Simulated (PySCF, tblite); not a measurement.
# C8H8O: diradical character, part 2 of 4

tblite 0.8.0 and PySCF 2.14.0. Atoms count from 0.

### Step 7. Diradical character: CASSCF and SC-NEVPT2/def2-SVP (6,6), geometry of multiplicity 3

What the job is given:

```
{"job": {"kind": "cas", "basis": "def2-SVP", "active": "natural", "max": 6, "thr": 0.006, "orbitals": "low"}, "charge": 0, "high_spin_multiplicity": 3}
C      0.085121     2.577990     0.349136
C     -0.478894     1.318598     0.170773
C      0.356373     0.158654     0.019269
O      1.680627     0.398000     0.063414
C      2.566423    -0.678375    -0.059144
C     -0.209604    -1.098472    -0.158675
C     -1.601802    -1.248417    -0.192204
C     -2.436577    -0.138157    -0.047296
C     -1.885415     1.121506     0.130365
H      1.099006     2.966331     0.412939
H      2.422029    -1.421141     0.745018
H      3.579067    -0.262999     0.018031
H      2.461639    -1.186104    -1.034182
H      0.425441    -1.977310    -0.274484
H     -2.028371    -2.243804    -0.333344
H     -3.521456    -0.259506    -0.074110
H     -2.527704     1.997066     0.244475
```

Level: CASSCF and SC-NEVPT2/def2-SVP spin states, gas phase.

Log:

```text
start orbitals: natural orbitals of the high-spin HF determinant (converged)
active space: 6 electrons in 6 orbitals, 29 closed; orbitals optimised for multiplicities 1
macro   0  E = -382.0604850578  dE =  0.000e+00  |g| = 1.731e-01
macro   1  E = -382.0662502690  dE = -5.765e-03  |g| = 4.148e-02
macro   2  E = -382.0668963535  dE = -6.461e-04  |g| = 1.620e-02
macro   3  E = -382.0675640810  dE = -6.677e-04  |g| = 3.082e-02
macro   4  E = -382.0661263176  step rejected
macro   5  E = -382.0687012280  dE = -1.137e-03  |g| = 6.976e-02
macro   6  E = -382.0650432514  step rejected
macro   7  E = -382.0693539786  dE = -6.528e-04  |g| = 1.004e-01
macro   8  E = -382.0700881272  dE = -7.341e-04  |g| = 9.961e-02
macro   9  E = -382.0725381459  dE = -2.450e-03  |g| = 6.273e-02
macro  10  E = -382.0736257262  dE = -1.088e-03  |g| = 3.988e-02
macro  11  E = -382.0744842137  dE = -8.585e-04  |g| = 2.796e-02
macro  12  E = -382.0749679831  dE = -4.838e-04  |g| = 2.976e-02
macro  13  E = -382.0754191228  dE = -4.511e-04  |g| = 2.944e-02
macro  14  E = -382.0756827762  dE = -2.637e-04  |g| = 1.957e-02
macro  15  E = -382.0758003956  dE = -1.176e-04  |g| = 7.794e-03
macro  16  E = -382.0758143460  dE = -1.395e-05  |g| = 3.606e-03
macro  17  E = -382.0758174162  dE = -3.070e-06  |g| = 1.460e-03
macro  18  E = -382.0758183032  dE = -8.870e-07  |g| = 7.975e-04
macro  19  E = -382.0758184522  dE = -1.490e-07  |g| = 4.391e-04
macro  20  E = -382.0758185104  dE = -5.814e-08  |g| = 1.735e-04
CASSCF converged, mean energy = -382.0758185104
2S+1 = 3  root 0  E(CAS) = -382.10968799  E(NEVPT2) = -383.25831034  occupations 1.936 1.900 1.000 1.000 0.100 0.064
2S+1 = 3  root 1  E(CAS) = -381.98624568  E(NEVPT2) = -383.13437277  occupations 1.893 1.399 1.124 1.000 0.484 0.100
2S+1 = 1  root 0  E(CAS) = -382.07581851  E(NEVPT2) = -383.22338648  occupations 1.931 1.903 1.057 0.945 0.097 0.068
2S+1 = 1  root 1  E(CAS) = -382.04923984  E(NEVPT2) = -383.22062924  occupations 1.942 1.914 1.846 0.184 0.065 0.049
2S+1 = 1  root 2  E(CAS) = -381.97281597  E(NEVPT2) = -383.12450490  occupations 1.896 1.350 1.179 0.996 0.480 0.099
D(spin-spin) = 0.5322 cm-1, E/D = 0.023
D(spin-orbit) = 0.0112 cm-1, D(total) = 0.5434 cm-1, E/D = 0.023
```

It took 32 s on 1 thread of AMD EPYC, shared host; peak memory 0.51 GiB.

J and the spin gap of this run are not to be taken as properties: the orbitals were optimised for multiplicity 1 alone, so the other state lies too high.

### Step 8. Diradical character: CAM-B3LYP/def2-SVP, geometry of multiplicity 3

Settings changed since step 7:

```diff
@@ -1,2 +1,2 @@
-{"job": {"kind": "cas", "basis": "def2-SVP", "active": "natural", "max": 6, "thr": 0.006, "orbitals": "low"}, "charge": 0, "high_spin_multiplicity": 3}
+{"job": {"kind": "bs", "xc": "CAM-B3LYP", "basis": "def2-SVP", "rks": true, "grid": 1}, "charge": 0, "high_spin_multiplicity": 3}
 C      0.085121     2.577990     0.349136
```

Method: CAM-B3LYP/def2-SVP high-spin, broken-symmetry and restricted single points, gas phase.

Log:

```text
high-spin state, multiplicity 3
final grid: 66400 points
cycle   1  E = -384.2543957055  dE = -4.487e-02  |g| = 7.981e-02  |ddm| = 1.124e+00
cycle   2  E = -384.2608668457  dE = -6.471e-03  |g| = 6.044e-02  |ddm| = 2.074e-01
cycle   3  E = -384.2637051313  dE = -2.838e-03  |g| = 2.662e-02  |ddm| = 8.196e-02
cycle   4  E = -384.2654597384  dE = -1.755e-03  |g| = 1.907e-02  |ddm| = 7.554e-02
cycle   5  E = -384.2664596409  dE = -9.999e-04  |g| = 6.962e-03  |ddm| = 6.990e-02
cycle   6  E = -384.2666762037  dE = -2.166e-04  |g| = 4.186e-03  |ddm| = 3.633e-02
cycle   7  E = -384.2667261495  dE = -4.995e-05  |g| = 1.764e-03  |ddm| = 1.700e-02
cycle   8  E = -384.2667397868  dE = -1.364e-05  |g| = 9.645e-04  |ddm| = 9.382e-03
cycle   9  E = -384.2667426086  dE = -2.822e-06  |g| = 4.609e-04  |ddm| = 4.591e-03
cycle  10  E = -384.2667429137  dE = -3.051e-07  |g| = 1.740e-04  |ddm| = 1.351e-03
cycle  11  E = -384.2667429744  dE = -6.075e-08  |g| = 7.952e-05  |ddm| = 5.198e-04
cycle  12  E = -384.2667429864  dE = -1.201e-08  |g| = 3.573e-05  |ddm| = 2.304e-04
cycle  13  E = -384.2667429898  dE = -3.406e-09  |g| = 2.494e-05  |ddm| = 1.215e-04
converged SCF energy = -384.2667429898

broken-symmetry state, M_S = 0, start: spins of the second site flipped
final grid: 66400 points
cycle   1  E = -384.2500735930  dE = -4.232e-03  |g| = 1.930e-02  |ddm| = 1.296e-01
cycle   2  E = -384.2510766350  dE = -1.003e-03  |g| = 1.231e-02  |ddm| = 5.254e-02
cycle   3  E = -384.2516219390  dE = -5.453e-04  |g| = 1.023e-02  |ddm| = 4.333e-02
cycle   4  E = -384.2519248995  dE = -3.030e-04  |g| = 5.411e-03  |ddm| = 3.385e-02
cycle   5  E = -384.2520602470  dE = -1.353e-04  |g| = 3.113e-03  |ddm| = 2.982e-02
cycle   6  E = -384.2520885844  dE = -2.834e-05  |g| = 1.271e-03  |ddm| = 1.365e-02
cycle   7  E = -384.2520937975  dE = -5.213e-06  |g| = 7.968e-04  |ddm| = 5.079e-03
cycle   8  E = -384.2520955480  dE = -1.751e-06  |g| = 2.029e-04  |ddm| = 3.782e-03
cycle   9  E = -384.2520956410  dE = -9.298e-08  |g| = 1.187e-04  |ddm| = 7.314e-04
cycle  10  E = -384.2520956710  dE = -3.005e-08  |g| = 5.498e-05  |ddm| = 3.680e-04
cycle  11  E = -384.2520956861  dE = -1.511e-08  |g| = 3.782e-05  |ddm| = 2.654e-04
cycle  12  E = -384.2520956940  dE = -7.892e-09  |g| = 3.330e-05  |ddm| = 1.561e-04
converged SCF energy = -384.2520956940

<S^2> high spin = 2.0693, broken symmetry = 1.0571
E(HS) - E(BS) = -3214.71 cm-1
J_noodleman = 3214.71 cm-1
J_unprojected = 1607.35 cm-1
J_yamaguchi = 3176.02 cm-1

restricted closed-shell singlet
final grid: 66400 points
cycle   1  E = -384.2134334521  dE = -4.136e-03  |g| = 2.701e-01  |ddm| = 1.248e+00
cycle   2  E = -384.2031047609  dE =  1.033e-02  |g| = 3.340e-01  |ddm| = 8.089e-01
cycle   3  E = -384.2349057578  dE = -3.180e-02  |g| = 1.808e-02  |ddm| = 4.204e-01
cycle   4  E = -384.2349664264  dE = -6.067e-05  |g| = 1.073e-02  |ddm| = 3.295e-02
cycle   5  E = -384.2349964196  dE = -2.999e-05  |g| = 1.756e-03  |ddm| = 1.362e-02
cycle   6  E = -384.2349976199  dE = -1.200e-06  |g| = 6.965e-04  |ddm| = 3.820e-03
cycle   7  E = -384.2349978184  dE = -1.985e-07  |g| = 2.970e-04  |ddm| = 1.307e-03
cycle   8  E = -384.2349978564  dE = -3.800e-08  |g| = 1.091e-04  |ddm| = 7.017e-04
cycle   9  E = -384.2349978633  dE = -6.913e-09  |g| = 3.955e-05  |ddm| = 2.519e-04
converged SCF energy = -384.2349978633
```

It took 86 s on 1 thread of AMD EPYC, shared host; peak memory 0.74 GiB.

Key values:

```
                                                                           quantity          value
                                                                      J (Yamaguchi)      3176 cm⁻¹
                                                      low less high spin, projected  18.8 kcal/mol
closed shell less high spin (no spin gap: the broken-symmetry state lies far lower)  19.9 kcal/mol
```

### Step 9. Diradical character: CASSCF and SC-NEVPT2/def2-SVP, X2C (6,6) in n-hexane, geometry of multiplicity 3

Settings changed since step 8:

```diff
@@ -1,2 +1,2 @@
-{"job": {"kind": "bs", "xc": "CAM-B3LYP", "basis": "def2-SVP", "rks": true, "grid": 1}, "charge": 0, "high_spin_multiplicity": 3}
+{"job": {"kind": "cas", "basis": "def2-SVP", "active": "natural", "max": 6, "x2c": true, "solvent": "n-hexane", "thr": 0.005}, "charge": 0, "high_spin_multiplicity": 3}
 C      0.085121     2.577990     0.349136
```

With the program's defaults for keys left out, this is: CASSCF and SC-NEVPT2/def2-SVP spin states, scalar X2C, IEF-PCM n-hexane.

Log:

```text
start orbitals: natural orbitals of the high-spin HF determinant (converged)
active space: 6 electrons in 6 orbitals, 29 closed; orbitals optimised for multiplicities 3 1
macro   0  E = -382.2468052402  dE =  0.000e+00  |g| = 9.306e-02
macro   1  E = -382.2488464393  dE = -2.041e-03  |g| = 2.822e-02
macro   2  E = -382.2493992681  dE = -5.528e-04  |g| = 1.473e-02
macro   3  E = -382.2500104853  dE = -6.112e-04  |g| = 3.315e-02
macro   4  E = -382.2454317624  step rejected
macro   5  E = -382.2509582772  dE = -9.478e-04  |g| = 6.164e-02
macro   6  E = -382.2514327797  dE = -4.745e-04  |g| = 7.290e-02
macro   7  E = -382.2526609611  dE = -1.228e-03  |g| = 4.371e-02
macro   8  E = -382.2539376176  dE = -1.277e-03  |g| = 2.122e-02
macro   9  E = -382.2542526947  dE = -3.151e-04  |g| = 2.183e-02
macro  10  E = -382.2548126780  dE = -5.600e-04  |g| = 2.735e-02
macro  11  E = -382.2551334144  dE = -3.207e-04  |g| = 2.592e-02
macro  12  E = -382.2554380747  dE = -3.047e-04  |g| = 1.622e-02
macro  13  E = -382.2555271629  dE = -8.909e-05  |g| = 7.647e-03
macro  14  E = -382.2555418994  dE = -1.474e-05  |g| = 3.856e-03
macro  15  E = -382.2555463582  dE = -4.459e-06  |g| = 2.114e-03
macro  16  E = -382.2555474949  dE = -1.137e-06  |g| = 1.021e-03
macro  17  E = -382.2555481816  dE = -6.867e-07  |g| = 7.936e-04
macro  18  E = -382.2555484433  dE = -2.617e-07  |g| = 7.250e-04
macro  19  E = -382.2555487178  dE = -2.745e-07  |g| = 4.713e-04
macro  20  E = -382.2555488388  dE = -1.210e-07  |g| = 3.411e-04
macro  21  E = -382.2555488899  dE = -5.106e-08  |g| = 1.714e-04
CASSCF converged, mean energy = -382.2555488899
2S+1 = 3  root 0  E(CAS) = -382.27573351  E(NEVPT2) = -383.42283756  occupations 1.936 1.907 1.000 1.000 0.094 0.064
2S+1 = 3  root 1  E(CAS) = -382.14865135  E(NEVPT2) = -383.29734588  occupations 1.893 1.417 1.103 1.000 0.486 0.101
2S+1 = 1  root 0  E(CAS) = -382.23536427  E(NEVPT2) = -383.38656264  occupations 1.930 1.905 1.010 0.992 0.095 0.069
2S+1 = 1  root 1  E(CAS) = -382.21740223  E(NEVPT2) = -383.38517499  occupations 1.941 1.920 1.816 0.209 0.063 0.052
2S+1 = 1  root 2  E(CAS) = -382.13458532  E(NEVPT2) = -383.28742678  occupations 1.898 1.350 1.172 1.000 0.484 0.096
D(spin-spin) = 0.5731 cm-1, E/D = 0.049
D(spin-orbit) = 0.0103 cm-1, D(total) = 0.5833 cm-1, E/D = 0.048
```

It took 48 s on 1 thread of AMD EPYC, shared host; peak memory 0.64 GiB.

The solvent's field is frozen at that of the high-spin determinant; only differences between these total energies have meaning.

From this job:

```
                   quantity          value
                 J (CASSCF)      4430 cm⁻¹
                 J (NEVPT2)      3981 cm⁻¹
low less high spin (NEVPT2)  22.8 kcal/mol
         diradical index y0           0.99
               zero-field D     0.583 cm⁻¹
```

### Step 10. Diradical character: CASSCF and SC-NEVPT2/def2-SVP (2,2) in tetrahydrofuran, geometry of multiplicity 3

Settings changed since step 9:

```diff
@@ -1,2 +1,2 @@
-{"job": {"kind": "cas", "basis": "def2-SVP", "active": "natural", "max": 6, "x2c": true, "solvent": "n-hexane", "thr": 0.005}, "charge": 0, "high_spin_multiplicity": 3}
+{"job": {"kind": "cas", "basis": "def2-SVP", "active": "magnetic", "solvent": "tetrahydrofuran"}, "charge": 0, "high_spin_multiplicity": 3}
 C      0.085121     2.577990     0.349136
```

With the program's defaults for keys left out, this is: CASSCF and SC-NEVPT2/def2-SVP spin states, IEF-PCM tetrahydrofuran.

Log:

```text
start orbitals: natural orbitals of the high-spin HF determinant (converged)
active space: 2 electrons in 2 orbitals, 31 closed; orbitals optimised for multiplicities 3 1
macro   0  E = -382.0390161674  dE =  0.000e+00  |g| = 1.437e-01
macro   1  E = -382.0429314846  dE = -3.915e-03  |g| = 4.775e-02
macro   2  E = -382.0437068801  dE = -7.754e-04  |g| = 2.330e-02
macro   3  E = -382.0439811842  dE = -2.743e-04  |g| = 2.110e-02
macro   4  E = -382.0443456226  dE = -3.644e-04  |g| = 2.659e-02
macro   5  E = -382.0459303205  dE = -1.585e-03  |g| = 1.683e-01
macro   6  E = -382.0284342542  step rejected
macro   7  E = -382.0500537682  dE = -4.123e-03  |g| = 1.366e-01
macro   8  E = -382.0524961069  dE = -2.442e-03  |g| = 9.870e-02
macro   9  E = -382.0536457264  dE = -1.150e-03  |g| = 3.952e-02
macro  10  E = -382.0541241007  dE = -4.784e-04  |g| = 2.223e-02
macro  11  E = -382.0542784953  dE = -1.544e-04  |g| = 1.323e-02
macro  12  E = -382.0543263207  dE = -4.783e-05  |g| = 7.492e-03
macro  13  E = -382.0543454206  dE = -1.910e-05  |g| = 4.315e-03
macro  14  E = -382.0543514105  dE = -5.990e-06  |g| = 2.641e-03
macro  15  E = -382.0543535534  dE = -2.143e-06  |g| = 1.617e-03
macro  16  E = -382.0543543064  dE = -7.530e-07  |g| = 7.099e-04
macro  17  E = -382.0543544666  dE = -1.602e-07  |g| = 4.299e-04
macro  18  E = -382.0543544976  dE = -3.100e-08  |g| = 1.811e-04
CASSCF converged, mean energy = -382.0543544976
2S+1 = 3  root 0  E(CAS) = -382.06989096  E(NEVPT2) = -383.25992501  occupations 1.000 1.000
2S+1 = 1  root 0  E(CAS) = -382.03881803  E(NEVPT2) = -383.23126368  occupations 1.845 0.155
2S+1 = 1  root 1  E(CAS) = -381.99987432  E(NEVPT2) = -383.20886104  occupations 1.001 0.999
2S+1 = 1  root 2  E(CAS) = -381.90804992  E(NEVPT2) = -383.12881866  occupations 1.845 0.155
D(spin-spin) = 0.6385 cm-1, E/D = 0.080
D(spin-orbit) = 0.0296 cm-1, D(total) = 0.6680 cm-1, E/D = 0.076
```

It took 40 s on 1 thread of AMD EPYC, shared host; peak memory 0.61 GiB.

The solvent's field is frozen at that of the high-spin determinant; only differences between these total energies have meaning.

From this job:

```
                   quantity          value
                 J (CASSCF)      3410 cm⁻¹
                 J (NEVPT2)      3145 cm⁻¹
low less high spin (NEVPT2)  18.0 kcal/mol
         diradical index y0           0.16
               zero-field D     0.668 cm⁻¹
```

(Part 2 of 4 ends here.)
